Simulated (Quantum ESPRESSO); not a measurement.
Ti2BN: zone-centre phonons under several settings

```
Ti B N
1.0
     3.00945    0.00000    0.00000
    -1.50473    2.60626    0.00000
     0.00000    0.00000    5.82634
Ti B N
2 1 1
Direct
  0.00000 0.00000 0.25656
  0.00000 0.00000 0.74344
  0.00000 0.00000 0.50000
  0.00000 0.00000 0.00000
```

The cell was built by a generator and needn't be a form met in nature.

All runs used Quantum ESPRESSO 7.5; k mesh 6 × 6 × 2, shifted; given cell, atoms relaxed; no spin polarisation; occupations fermi-dirac, width 0.05 eV.

```tsv
level	potentials	cutoff (eV)	pressure (GPa)	lowest optical mode without the field (cm⁻¹)	highest optical mode without the field (cm⁻¹)
PBE	JTH 2.0 PBE	707	?	?	?
PBE	SSSP 1.3 efficiency PBE	816	109.3	768i	1678
PBE	PseudoDojo 0.4.1 SR PBE standard	1143	109.8	767i	1664
```

Question: What stands in the row left open?

Answer: Pressure 111.5 GPa; lowest optical mode without the field 772i cm⁻¹; highest optical mode without the field 1769 cm⁻¹.

Values marked i are imaginary: the cell is unstable against those modes at that level, or the meshes are too thin.

Caveats: all runs use coarse meshes; the mesh is thin for the phonons of a metal; some modes are imaginary; the cell is more than 3 GPa from zero pressure, which shifts response properties; the pressure on the cell as given is tens of GPa.

For the row left open. Caveat: the k mesh is coarse (spacing up to 0.54 Å⁻¹), so the values aren't converged; the mesh is thin for the phonons of a metal; some modes are imaginary; the cell is more than 3 GPa from zero pressure, which shifts response properties; the pressure on the cell as given is tens of GPa.

Cost: 3 timed runs behind this (PBE phonon) needed 16 to 33 min of wall time each, on one thread of Intel Xeon at 2.5 GHz (Skylake/Cascade Lake). The hosts were shared with other jobs.
